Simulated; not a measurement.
# Ti3C2: what a guessed cell relaxes into, part 2 of 4

The task: take a trial cell of Ti3C2 to zero force and stress.

DFT PBE, scalar-relativistic, plane waves, PAW.

## Step 3: Coarse relaxation

input.yaml

```yaml
crystal:
  lattice:
    - [2.86242792, 0.0, 0.0]
    - [0.0, 4.44058244, 0.0]
    - [0.0, 0.0, 5.480029]
  atoms:
    - { symbol: Ti, position: [0.5, 0.5, 0.65538179] }
    - { symbol: Ti, position: [0.5, 0.5, 0.34461821] }
    - { symbol: Ti, position: [0.5, 0.5, 0.0] }
    - { symbol: C, position: [0.75918152, 0.0, 0.0] }
    - { symbol: C, position: [0.24081848, 0.0, 0.0] }
basis:
  ecutwfc: 420
kpoints:
  mp_grid: { grid: [6, 4, 4] }
hamiltonian:
  xc: pbe
scf:
  occupations: { method: gaussian, width: 0.1 }
  lower_state_search: "off"
output:
  forces: true
  stress: true
  eigenvalues: true
relax:
  adjacent_minimum: "off"
  f_tol: 0.04
  max_steps: 70
  cell: { stress_tol: 0.4 }
```

Run with:

```console
$ dft run input.yaml --threads 1 --pin off --max-ram 2560MiB --backend cpu --events-out ev --progress --plain --runs-dir out
```

Standard output:

```text
Warning: RAYON_NUM_THREADS=1 ignored (pool sized by the plan → 1); use --threads N
Engine: dft, x86_64-unknown-linux-gnu
Pseudopotentials: kind: paw
Pseudopotential: Ti, paw, valence charge 12, recommended cutoff 420 eV (normal), Ti.paw
Pseudopotential: C, paw, valence charge 4, recommended cutoff 420 eV (normal), C.paw
Functional definition: PBE
  parameter kappa = 0.804
  parameter beta = 0.06672455060314922
  exchange = pbe_x(kappa = kappa, mu = beta*pi^2/3)
  correlation = pbe_c(beta = beta)
Crystal: 5 atoms, lattice volume = 69.656 Å³
Basis set: ecut = 420 eV, 1369 PW (Γ), exchange–correlation on 40×60×80 points (8 copies of the dense FFT grid, shifted against one another)
Bands: 27, of which v1, the nominal top of the filled ones, is band 22 counted from 1 (21 counted from 0)
Symmetry: 8 space group operations
Space group: Pmmm (ITA 47), of the structure as read, at distance tolerance 4.1e-5 Å
k-points: 36 of 96
Non-local potential: Ti, projectors of the file, l = 0: 3, l = 1: 2, l = 2: 3, l = 3: 1
Non-local potential: C, projectors of the file, l = 0: 2, l = 1: 2, l = 2: 1
PAW form: soft (Blöchl's): semilocal exchange-correlation on the pseudo side does not see the compensation charge
PAW one-centre angular grid: Ti, 590 points (default); XC on 64 Gauss nodes
PAW one-centre angular grid: C, 110 points (default); XC on 64 Gauss nodes
Initial density: superposition of atomic densities (neutral atoms: chi_scale 0, normalization atom), corrected by the library's trained network
Initial wavefunctions: pseudopotential atomic-orbital guess
Functional: x = pbe(κ = 0.804, μ = 0.2195149727645171), c = pbe(β = 0.06672455060314922)
SCF iter   1: F=—  HF=-7989.437382 eV  |F-HF|=—  |Δ(HF+E_count)|=         —  Δρ=4.20e-2  dr2=2.32e0  ethr=1.77e-3  ⟨swp⟩=4.7  Hψ=3907  notcnv=0
preconditioner: auto → Kerker (q_TF=auto, 2.527 Å⁻¹)  [metal: Δε(μ)=0.007 eV  Ē_g=6.405 eV  σ=0.100 eV  W_gap=0.04  n_scr=16 (ndim 8)  ℏωp=19.9 eV  f_vac=0.002  D(μ)=4.44/eV (n_scr^D=42)]
SCF iter   2: F=—  HF=-7989.284131 eV  |F-HF|=—  |Δ(HF+E_count)|=   1.53e-1  Δρ=2.09e-2  dr2=5.39e-1  ethr=1.77e-3  ⟨swp⟩=2.0  Hψ=1424  notcnv=0  defer=12
SCF iter   3: F=—  HF=-7989.239123 eV  |F-HF|=—  |Δ(HF+E_count)|=   4.50e-2  Δρ=2.63e-3  dr2=4.03e-3  ethr=1.23e-3  ⟨swp⟩=2.0  Hψ=1266  notcnv=0  defer=15
SCF iter   4: F=—  HF=-7989.239987 eV  |F-HF|=—  |Δ(HF+E_count)|=   8.64e-4  Δρ=8.13e-4  dr2=6.53e-4  ethr=9.15e-6  ⟨swp⟩=2.4  Hψ=1507  notcnv=0  defer=15
SCF iter   5: F=—  HF=-7989.240096 eV  |F-HF|=—  |Δ(HF+E_count)|=   1.10e-4  Δρ=2.43e-4  dr2=9.47e-5  ethr=1.48e-6  ⟨swp⟩=2.2  Hψ=1195  notcnv=0  defer=15
SCF iter   6: F=—  HF=-7989.239958 eV  |F-HF|=—  |Δ(HF+E_count)|=   1.38e-4  Δρ=9.86e-5  dr2=1.33e-5  ethr=2.15e-7  ⟨swp⟩=2.1  Hψ=1178  notcnv=0  defer=15
SCF iter   7: F=—  HF=-7989.239959 eV  |F-HF|=—  |Δ(HF+E_count)|=   1.45e-6  Δρ=3.37e-5  dr2=1.49e-6  ethr=3.01e-8  ⟨swp⟩=2.0  Hψ=1221  notcnv=0  defer=15
SCF iter   8: F=—  HF=-7989.239959 eV  |F-HF|=—  |Δ(HF+E_count)|=   5.62e-8  Δρ=1.10e-5  dr2=1.45e-7  ethr=3.38e-9  ⟨swp⟩=2.1  Hψ=1230  notcnv=0  defer=15
SCF iter   9: F=-7989.239959 eV  HF=-7989.239959 eV  |F-HF|=7.30e-9  |Δ(HF+E_count)|=   4.40e-9  Δρ=3.48e-6  dr2=2.02e-8  ethr=2.27e-10  ⟨swp⟩=6.5  Hψ=3425  notcnv=0
the search or the solves at the SCF's close seem to have found levels that the self-consistency loop had missed (the run counts 1). By its estimate they hold under 1e-12 electrons; where the run keeps them, the occupations were computed again with them
SCF 1 converged in 9 iterations: F = -7989.239959 eV  dr2 = 2.02e-8
relax step   1: F+E_penalty+E_count = -7989.23995915 eV  Δ(F+E_penalty+E_count) = +0.000e0 eV  max|allowed force component| = 5.361e0 eV/Å  Δτ_max = 0.0000 Å  P = +26.806 GPa  Ω = 69.656 Å³  (9 SCF iters, dr2 threshold 1.00e-7 eV, accepted)
Crystal: 5 atoms, lattice volume = 72.235 Å³
Basis set: ecut = 420 eV, 1405 PW (Γ), exchange–correlation on 40×60×80 points (8 copies of the dense FFT grid, shifted against one another)
Initial density: handed on by an earlier stage of this run
Initial wavefunctions: those handed on with the density
SCF iter   1: F=—  HF=-7991.425800 eV  |F-HF|=—  |Δ(HF+E_count)|=         —  Δρ=3.25e-2  dr2=1.59e0  ethr=3.10e-3  ⟨swp⟩=7.4  Hψ=4075  notcnv=0
preconditioner: auto → LDOS  [metal: Δε(μ)=0.006 eV  Ē_g=6.356 eV  σ=0.100 eV  W_gap=0.03  n_scr=16 (ndim 8)  ℏωp=19.5 eV  f_vac=0.033  D(μ)=3.75/eV (n_scr^D=38)  β→1.0]
SCF iter   2: F=—  HF=-7991.288513 eV  |F-HF|=—  |Δ(HF+E_count)|=   1.37e-1  Δρ=3.07e-2  dr2=9.40e-1  ethr=3.10e-3  ⟨swp⟩=3.6  Hψ=2103  notcnv=0  defer=15
SCF iter   3: F=—  HF=-7991.206552 eV  |F-HF|=—  |Δ(HF+E_count)|=   8.20e-2  Δρ=8.68e-3  dr2=9.30e-2  ethr=2.14e-3  ⟨swp⟩=2.4  Hψ=1411  notcnv=0  defer=14
SCF iter   4: F=—  HF=-7991.198564 eV  |F-HF|=—  |Δ(HF+E_count)|=   7.99e-3  Δρ=2.31e-3  dr2=5.95e-3  ethr=2.11e-4  ⟨swp⟩=2.0  Hψ=1392  notcnv=0  defer=12
SCF iter   5: F=—  HF=-7991.197468 eV  |F-HF|=—  |Δ(HF+E_count)|=   1.10e-3  Δρ=4.75e-4  dr2=1.46e-4  ethr=1.35e-5  ⟨swp⟩=2.1  Hψ=1271  notcnv=0  defer=12
SCF iter   6: F=—  HF=-7991.197391 eV  |F-HF|=—  |Δ(HF+E_count)|=   7.65e-5  Δρ=1.34e-4  dr2=1.93e-5  ethr=3.32e-7  ⟨swp⟩=2.2  Hψ=1310  notcnv=0  defer=11
SCF iter   7: F=—  HF=-7991.197395 eV  |F-HF|=—  |Δ(HF+E_count)|=   3.36e-6  Δρ=4.72e-5  dr2=2.54e-6  ethr=4.39e-8  ⟨swp⟩=2.1  Hψ=1230  notcnv=0  defer=11
SCF iter   8: F=-7991.197395 eV  HF=-7991.197395 eV  |F-HF|=6.46e-8  |Δ(HF+E_count)|=   2.48e-8  Δρ=1.18e-5  dr2=1.03e-7  ethr=1.14e-9  ⟨swp⟩=7.4  Hψ=4449  notcnv=0
SCF 2 converged in 8 iterations: F = -7991.197395 eV  dr2 = 1.03e-7
relax step   2: F+E_penalty+E_count = -7991.19739458 eV  Δ(F+E_penalty+E_count) = -1.957e0 eV  max|allowed force component| = 2.018e0 eV/Å  Δτ_max = 0.0178 Å  P = +15.154 GPa  Ω = 72.235 Å³  energy of the carried Pulay correction = -3.887e-3 eV  (8 SCF iters, dr2 threshold 5.00e-7 eV, accepted)
Crystal: 5 atoms, lattice volume = 73.830 Å³
Basis set: ecut = 420 eV, 1459 PW (Γ), exchange–correlation on 40×60×80 points (8 copies of the dense FFT grid, shifted against one another)
iter 1 solved again at ethr=1.45e-3 eV; its pass at ethr=3.10e-3 eV (dr2=6.40e-1 eV) is discarded
SCF iter   1: F=—  HF=-7992.646480 eV  |F-HF|=—  |Δ(HF+E_count)|=         —  Δρ=2.40e-2  dr2=6.41e-1  ethr=1.45e-3  ⟨swp⟩=1.0  Hψ=5490  notcnv=0
preconditioner: auto → LDOS  [metal: Δε(μ)=0.027 eV  Ē_g=6.324 eV  σ=0.100 eV  W_gap=0.15  n_scr=12 (ndim 8)  ℏωp=19.3 eV  f_vac=0.016  D(μ)=2.99/eV (n_scr^D=24)  β→1.0]
SCF iter   2: F=—  HF=-7992.524333 eV  |F-HF|=—  |Δ(HF+E_count)|=   1.22e-1  Δρ=1.72e-2  dr2=1.96e-1  ethr=1.45e-3  ⟨swp⟩=3.1  Hψ=2069  notcnv=0
SCF iter   3: F=—  HF=-7992.493069 eV  |F-HF|=—  |Δ(HF+E_count)|=   3.13e-2  Δρ=4.94e-3  dr2=3.00e-2  ethr=4.45e-4  ⟨swp⟩=3.4  Hψ=2228  notcnv=0  defer=7
SCF iter   4: F=—  HF=-7992.490338 eV  |F-HF|=—  |Δ(HF+E_count)|=   2.73e-3  Δρ=1.16e-3  dr2=1.23e-3  ethr=6.82e-5  ⟨swp⟩=2.0  Hψ=1171  notcnv=0  defer=7
SCF iter   5: F=—  HF=-7992.490278 eV  |F-HF|=—  |Δ(HF+E_count)|=   5.98e-5  Δρ=3.59e-4  dr2=1.24e-4  ethr=2.79e-6  ⟨swp⟩=2.9  Hψ=1726  notcnv=0  defer=7
SCF iter   6: F=—  HF=-7992.490062 eV  |F-HF|=—  |Δ(HF+E_count)|=   2.16e-4  Δρ=8.32e-5  dr2=5.69e-6  ethr=2.83e-7  ⟨swp⟩=2.3  Hψ=1387  notcnv=0  defer=7
SCF iter   7: F=-7992.490063 eV  HF=-7992.490063 eV  |F-HF|=4.19e-8  |Δ(HF+E_count)|=   1.03e-6  Δρ=2.35e-5  dr2=3.85e-7  ethr=1.14e-9  ⟨swp⟩=5.6  Hψ=4903  notcnv=0
SCF 3 converged in 7 iterations: F = -7992.490063 eV  dr2 = 3.85e-7
relax step   3: F+E_penalty+E_count = -7992.49006309 eV  Δ(F+E_penalty+E_count) = -1.293e0 eV  max|allowed force component| = 4.497e-1 eV/Å  Δτ_max = 0.0205 Å  P = +11.439 GPa  Ω = 73.830 Å³  energy of the carried Pulay correction = -6.222e-3 eV  (7 SCF iters, dr2 threshold 5.00e-7 eV, accepted)
[... from here on, the SCF cycles and remarks between the steps are left out ...]
relax step   4: F+E_penalty+E_count = -7993.14886912 eV  Δ(F+E_penalty+E_count) = -6.588e-1 eV  max|allowed force component| = 6.865e-2 eV/Å  Δτ_max = 0.0032 Å  P = +7.621 GPa  Ω = 76.675 Å³  energy of the carried Pulay correction = -1.026e-2 eV  (7 SCF iters, dr2 threshold 5.00e-7 eV, accepted)
relax step   5: F+E_penalty+E_count = -7993.60749139 eV  Δ(F+E_penalty+E_count) = -4.586e-1 eV  max|allowed force component| = 2.316e-1 eV/Å  Δτ_max = 0.0185 Å  P = +4.682 GPa  Ω = 78.977 Å³  energy of the carried Pulay correction = -1.342e-2 eV  (8 SCF iters, dr2 threshold 5.00e-7 eV, accepted)
relax step   6: F+E_penalty+E_count = -7993.85201980 eV  Δ(F+E_penalty+E_count) = -2.445e-1 eV  max|allowed force component| = 5.237e-1 eV/Å  Δτ_max = 0.0223 Å  P = +1.618 GPa  Ω = 81.110 Å³  energy of the carried Pulay correction = -1.625e-2 eV  (8 SCF iters, dr2 threshold 5.00e-7 eV, accepted)
relax step   7: F+E_penalty+E_count = -7993.90133866 eV  Δ(F+E_penalty+E_count) = -4.932e-2 eV  max|allowed force component| = 2.033e-1 eV/Å  Δτ_max = 0.0281 Å  P = +0.061 GPa  Ω = 81.831 Å³  energy of the carried Pulay correction = -1.719e-2 eV  (8 SCF iters, dr2 threshold 5.00e-7 eV, accepted)
relax step   8: F+E_penalty+E_count = -7993.90197821 eV  Δ(F+E_penalty+E_count) = -6.395e-4 eV  max|allowed force component| = 7.100e-2 eV/Å  Δτ_max = 0.0076 Å  P = +0.033 GPa  Ω = 82.141 Å³  energy of the carried Pulay correction = -1.760e-2 eV  (7 SCF iters, dr2 threshold 5.00e-7 eV, accepted)
relax step   9: F+E_penalty+E_count = -7993.90273112 eV  Δ(F+E_penalty+E_count) = -7.529e-4 eV  max|allowed force component| = 1.634e-2 eV/Å  Δτ_max = 0.0030 Å  P = +0.074 GPa  Ω = 81.960 Å³  energy of the carried Pulay correction = -1.736e-2 eV  (6 SCF iters, dr2 threshold 3.15e-7 eV, accepted)
relax step  10: F+E_penalty+E_count = -7994.26161232 eV  Δ(F+E_penalty+E_count) = -3.589e-1 eV  max|allowed force component| = 3.983e-1 eV/Å  Δτ_max = 0.0000 Å  P = +4.657 GPa  Ω = 81.960 Å³  stress off target by 1.21e1 GPa  SCF on the basis re-selected at this cell (its energy is not comparable with the rows above)  (8 SCF iters)
relax step  11: F+E_penalty+E_count = -7994.44142129 eV  Δ(F+E_penalty+E_count) = -1.798e-1 eV  max|allowed force component| = 2.528e-1 eV/Å  Δτ_max = 0.0322 Å  P = +1.113 GPa  Ω = 86.098 Å³  energy of the carried Pulay correction = -5.433e-3 eV  (9 SCF iters, dr2 threshold 5.00e-7 eV, accepted)
relax step  12: F+E_penalty+E_count = -7994.50763655 eV  Δ(F+E_penalty+E_count) = -6.622e-2 eV  max|allowed force component| = 1.537e-1 eV/Å  Δτ_max = 0.0238 Å  P = +0.265 GPa  Ω = 88.173 Å³  energy of the carried Pulay correction = -9.008e-3 eV  (7 SCF iters, dr2 threshold 5.00e-7 eV, accepted)
relax step  13: F+E_penalty+E_count = -7994.50824251 eV  Δ(F+E_penalty+E_count) = -6.060e-4 eV  max|allowed force component| = 4.482e-2 eV/Å  Δτ_max = 0.0056 Å  P = -0.354 GPa  Ω = 89.128 Å³  energy of the carried Pulay correction = -1.082e-2 eV  (7 SCF iters, dr2 threshold 5.00e-7 eV, accepted)
relax step  14: F+E_penalty+E_count = -7994.50907408 eV  Δ(F+E_penalty+E_count) = -8.316e-4 eV  max|allowed force component| = 2.897e-2 eV/Å  Δτ_max = 0.0064 Å  P = +0.454 GPa  Ω = 88.576 Å³  energy of the carried Pulay correction = -9.852e-3 eV  (6 SCF iters, dr2 threshold 5.00e-7 eV, rejected (line search))
relax step  15: F+E_penalty+E_count = -7994.50931402 eV  Δ(F+E_penalty+E_count) = -1.072e-3 eV  max|allowed force component| = 5.886e-3 eV/Å  Δτ_max = 0.0038 Å  P = -0.032 GPa  Ω = 88.883 Å³  energy of the carried Pulay correction = -1.038e-2 eV  (8 SCF iters, accepted)
Basis set: ecut = 420 eV, 1767 PW (Γ), exchange–correlation on 36×60×108 points (8 copies of the dense FFT grid, shifted against one another)
iter 1 solved again at ethr=1.94e-7 eV; its pass at ethr=3.10e-3 eV (dr2=8.53e-5 eV) is discarded
SCF iter   1: F=—  HF=-7994.524914 eV  |F-HF|=—  |Δ(HF+E_count)|=         —  Δρ=5.97e-4  dr2=5.23e-5  ethr=1.94e-7  ⟨swp⟩=3.9  Hψ=6782  notcnv=0
preconditioner: auto → Kerker (q_TF=auto, 2.427 Å⁻¹)  [metal: Δε(μ)=0.020 eV  Ē_g=5.036 eV  σ=0.100 eV  W_gap=0.11  n_scr=16 (ndim 8)  ℏωp=17.2 eV  f_vac=0.000  D(μ)=7.13/eV (n_scr^D=86)]
SCF iter   2: F=—  HF=-7994.525529 eV  |F-HF|=—  |Δ(HF+E_count)|=   6.15e-4  Δρ=3.16e-4  dr2=1.45e-5  ethr=1.19e-7  ⟨swp⟩=2.0  Hψ=1186  notcnv=0
SCF iter   3: F=—  HF=-7994.525740 eV  |F-HF|=—  |Δ(HF+E_count)|=   2.11e-4  Δρ=2.10e-5  dr2=2.51e-7  ethr=3.29e-8  ⟨swp⟩=2.0  Hψ=1315  notcnv=0
SCF iter   4: F=—  HF=-7994.525733 eV  |F-HF|=—  |Δ(HF+E_count)|=   7.65e-6  Δρ=5.68e-6  dr2=2.15e-8  ethr=5.70e-10  ⟨swp⟩=2.1  Hψ=1337  notcnv=0
SCF iter   5: F=—  HF=-7994.525733 eV  |F-HF|=—  |Δ(HF+E_count)|=   6.70e-9  Δρ=1.32e-6  dr2=6.19e-9  ethr=4.88e-11  ⟨swp⟩=2.0  Hψ=1337  notcnv=0
SCF iter   6: F=-7994.525733 eV  HF=-7994.525733 eV  |F-HF|=4.62e-10  |Δ(HF+E_count)|=  2.29e-10  Δρ=5.90e-7  dr2=1.10e-9  ethr=7.27e-12  ⟨swp⟩=4.4  Hψ=3138  notcnv=0
SCF 16 converged in 6 iterations: F = -7994.525733 eV  dr2 = 1.10e-9
relax step  16: F+E_penalty+E_count = -7994.52573274 eV  Δ(F+E_penalty+E_count) = -1.642e-2 eV  max|allowed force component| = 6.338e-3 eV/Å  Δτ_max = 0.0000 Å  P = +0.064 GPa  Ω = 88.883 Å³  stress off target by 3.08e-1 GPa  SCF on the basis re-selected at this cell (its energy is not comparable with the rows above)  (6 SCF iters)
basis re-selected at this cell: Δ(F+E_penalty+E_count) = -1.642e-2 eV, ΔP = +0.096 GPa vs the last step (what re-selecting the basis moved, of the pressure what is left beyond the Pulay correction that the steps carried, after the strain that the cell walked since its last selection, with what the two solves' SCF thresholds leave and, on support functions, any second-order correction that the steps lacked; it is no measure of the basis error at this ecutwfc). The dense FFT grid was sized anew with the basis: this SCF ran on 18×30×54 points, the steps before it on 18×30×48, so part of this shift can come from that change (see relax.cell in the input reference). This SCF's stress stands 3.08e-1 GPa from its target on what of the cell is left free (relax.cell.stress_tol is 4.00e-1 GPa) and its largest allowed force component is 6.34e-3 eV/Å (relax.f_tol is 4.00e-2 eV/Å): within both
SCF converged after 6 iterations
Free energy (F): -7994.525733 eV
Harris-Foulkes:  -7994.525733 eV  (|F-HF|=4.62e-10)
Internal energy: -7994.490079 eV  (E = F + TS)
E sigma→0 (E₀):  -7994.507906 eV
Entropy (-TS):   -0.035653 eV (-7.131 meV/atom)
Fermi energy:    8.856788 eV
--- Per-component energies (eV) ---
  E_band       = -643.280499
  E_kinetic    = 1002.551283
  E_local      = -4004.235711  (includes V_loc(G=0)·N_el)
  E_nonlocal   = 86.780138
  E_hartree    = 1642.797902
  E_xc         = -384.978940
  E_vxc        = -480.192574  (∫ρ·V_xc dr)
  E_paw        = -3346.195302  (= ΣΔE_a)
  E_vpaw       = -533.778231  (= ΣTr[D̂ρ^β])
  E_aug_tail   = 0.000372  (compensation charges beyond the density's cutoff)
  E_ewald      = -2991.209822
  E_smearing   = -0.035653  (= −TS)
  E_closure    = 0.000000  (closes the sum)
  Σ components = -7994.525733   (vs F -7994.525733, Δ=0.00e0)
--- Forces (eV/Å), atoms counted from 1 ---
  atom   1  Ti    -0.00000000     0.00000000    -0.00633808
  atom   2  Ti     0.00000000    -0.00000000     0.00633808
  atom   3  Ti     0.00000000    -0.00000000     0.00000000
  atom   4  C      0.00192299    -0.00000000     0.00000000
  atom   5  C     -0.00192299     0.00000000    -0.00000000
  max |Σ_I F_I| component: 8.67e-19 eV/Å
--- Stress (GPa, compression-positive) ---
       -0.079533       0.000000      -0.000000
        0.000000      -0.034708      -0.000000
       -0.000000      -0.000000       0.307709
  P = ⅓ Tr σ = 0.0645 GPa (0.645 kbar)
--- Band table (eV; the first three rows and the last of 36) ---
  k-point 0: bands = ["-48.0013", "-47.9146", "-47.7035", "-24.7511", "-24.5066", "-24.3571", "-24.2833", "-24.1728", "-23.7749", "-23.6368", "-23.6114", "-23.3235", "-9.3525", "-1.6905", "1.3793", "1.5620", "4.7633", "7.0030", "7.5907", "7.6242", "8.0462", "8.2851", "8.3271", "9.3828", "9.9425", "10.3645", "10.5539"]
  k-point 1: bands = ["-47.9945", "-47.9242", "-47.7008", "-24.8012", "-24.5050", "-24.3602", "-24.1971", "-24.1713", "-23.7733", "-23.6454", "-23.6044", "-23.3604", "-9.3523", "-1.6905", "1.3800", "1.5402", "5.0182", "6.5875", "7.7126", "7.8175", "7.8526", "8.0853", "8.9085", "8.9527", "9.5551", "10.5414", "10.5553"]
  k-point 2: bands = ["-47.9853", "-47.9360", "-47.6981", "-24.8411", "-24.5032", "-24.3633", "-24.1699", "-24.1155", "-23.7715", "-23.6520", "-23.5996", "-23.4026", "-9.3521", "-1.6904", "1.3806", "1.5193", "5.4844", "6.0110", "7.6927", "7.9505", "7.9629", "8.1669", "8.3970", "9.3377", "9.3979", "10.4577", "10.5566"]
  k-point 35: bands = ["-47.8682", "-47.8221", "-47.5879", "-24.7199", "-24.5831", "-24.4478", "-24.4127", "-24.3483", "-24.2705", "-24.0864", "-24.0271", "-23.3250", "-6.2932", "-6.0574", "4.1578", "5.5355", "5.7331", "6.4182", "6.6412", "8.0677", "8.4708", "8.6510", "8.7553", "9.0821", "9.1534", "9.2827", "9.7255"]
--- Relaxed structure (14 steps of the walk, 13 accepted, 2 SCFs on fresh bases) ---
  F+E_penalty+E_count = -7994.52573274 eV   max|allowed force component| = 6.338e-3 eV/Å   (the final SCF, on the basis selected at the relaxed cell)
  cell:  # Å, volume = 88.8834 Å³
    - [2.653127151696013, -2.3196139591381275e-33, 5.191915720814581e-34]
    - [-3.598496556911605e-33, 4.379680824206783, 9.419568062591017e-17]
    - [9.93976075932763e-34, 1.1624489996062898e-16, 7.6492683503376515]
  atoms:
    - { symbol: Ti, position: [0.5, 0.5000000000000001, 0.64769240622773] }
    - { symbol: Ti, position: [0.5, 0.5000000000000001, 0.35230759377226983] }
    - { symbol: Ti, position: [0.5, 0.5000000000000001, -1.5827685181746386e-19] }
    - { symbol: C, position: [0.7476848674312314, 7.163010070762348e-35, -1.5827685181746366e-19] }
    - { symbol: C, position: [0.25231513256876864, -6.254927431706384e-35, -1.5827685181746364e-19] }
```

It took 29 s on 1 thread of AMD EPYC 9R45 (Zen 5), shared host; peak memory 0.43 GiB.

Step by step:

| step | energy from step 1 (eV/cell) | largest force component (eV/Å) | pressure (GPa) | volume (Å³) |
| --- | --- | --- | --- | --- |
| 1 | 0.0000 | 5.3610 | 26.81 | 69.66 |
| 2 | -1.9574 | 2.0183 | 15.15 | 72.23 |
| 3 | -3.2501 | 0.4497 | 11.44 | 73.83 |
| 4 | -3.9089 | 0.0687 | 7.62 | 76.68 |
| 5 | -4.3675 | 0.2316 | 4.68 | 78.98 |
| 6 | -4.6121 | 0.5237 | 1.62 | 81.11 |
| 7 | -4.6614 | 0.2033 | 0.06 | 81.83 |
| 8 | -4.6620 | 0.0710 | 0.03 | 82.14 |
| 9 | -4.6628 | 0.0163 | 0.07 | 81.96 |
| 10 | -5.0217 | 0.3983 | 4.66 | 81.96 |
| 11 | -5.2015 | 0.2528 | 1.11 | 86.10 |
| 12 | -5.2677 | 0.1537 | 0.26 | 88.17 |
| 13 | -5.2683 | 0.0448 | -0.35 | 89.13 |
| 14 | -5.2691 | 0.0290 | 0.45 | 88.58 |
| 15 | -5.2694 | 0.0059 | -0.03 | 88.88 |
| 16 | -5.2858 | 0.0063 | 0.06 | 88.88 |

Step 1 is the start. Steps 10, 16 each repeat the geometry before them on a plane-wave basis chosen anew, so the energy can jump there without any move. Step 14 was tried and not accepted.

|  | before | after | change |
| --- | --- | --- | --- |
| a (Å) | 2.862 | 2.653 | -7.3 % |
| b (Å) | 4.441 | 4.380 | -1.4 % |
| c (Å) | 5.480 | 7.649 | +39.6 % |
| volume (Å³/atom) | 13.93 | 17.78 | +27.6 % |
| shortest distance (Å) | 1.379 | 1.314 | -4.7 % |
| space group (0.01 Å) | Pmmm | Pmmm | same |

The run keeps the 8 symmetry operations of the start, so it could not have lowered the symmetry.

## Step 4: Spin check on a coarse mesh

input.yaml

```yaml
crystal:
  lattice:
    - [2.6531271517, 0.0, 0.0]
    - [0.0, 4.3796808242, 0.0]
    - [0.0, 0.0, 7.6492683503]
  atoms:
    - { symbol: Ti, position: [0.5, 0.5, 0.6476924062], spin: 1.0 }
    - { symbol: Ti, position: [0.5, 0.5, 0.3523075938], spin: 1.0 }
    - { symbol: Ti, position: [0.5, 0.5, 0.0], spin: 1.0 }
    - { symbol: C, position: [0.7476848674, 0.0, 0.0] }
    - { symbol: C, position: [0.2523151326, 0.0, 0.0] }
basis:
  ecutwfc: 420
kpoints:
  mp_grid: { grid: [6, 4, 2] }
hamiltonian:
  xc: pbe
scf:
  occupations: { method: gaussian, width: 0.1 }
  lower_state_search: "off"
output:
  forces: true
  stress: true
  eigenvalues: true
  populations: true
magnetization:
  spin_polarized: true
```

Run with:

```console
$ dft run input.yaml --threads 1 --pin off --max-ram 2560MiB --backend cpu --events-out ev --progress --plain --runs-dir out
```

Standard output (excerpt; [...] marks lines left out):

```text
[...]
SCF converged after 20 iterations
Magnetization: 1.1379 μB (22.5689 up, 21.4311 down)
Absolute magnetization: 1.3072 μB (∫|ρ↑−ρ↓|, with the PAW one-centre terms)
Spin contamination: 0.0533 ħ² per cell (⟨S²⟩ above its minimum at these occupations)
[...]
        0.000000      -0.279859       0.000000
        0.000000       0.000000       1.592150
  P = ⅓ Tr σ = 0.4740 GPa (4.740 kbar)
--- Band table (eV; the first three rows and the last of 48) ---
[...]
--- Löwdin populations: 5 sites ---
  site symbol       q [e]    m [muB]
     0     Ti     11.8048     0.5871
     1     Ti     11.8048     0.5871
     2     Ti     11.5802    -0.0853
     3      C      4.1980     0.0099
     4      C      4.1980     0.0099
  spilling = 0.009417 (of n_electrons = 44.000000)
```

Run time: 5.7 s. Hardware: 1 thread of AMD EPYC 9R45 (Zen 5), shared host; peak memory 0.44 GiB.

Site by site:

```csv
atom,moment in the atom's sphere (μB),Löwdin electrons
Ti1,0.40,11.80
Ti2,0.40,11.80
Ti3,-0.06,11.58
C4,0.01,4.20
C5,0.01,4.20
```

The Löwdin counts miss 0.41 of the 44 electrons, which the atomic orbitals do not span, so they are no charges.

The same cell is solved with trial moments on Ti. The largest site moment that stays is 0.40 μB and the cell's total 1.14 μB. The workflow keeps spin only above 0.25 μB on a site, so spin is kept from here on.

[end of part 2 of 4]
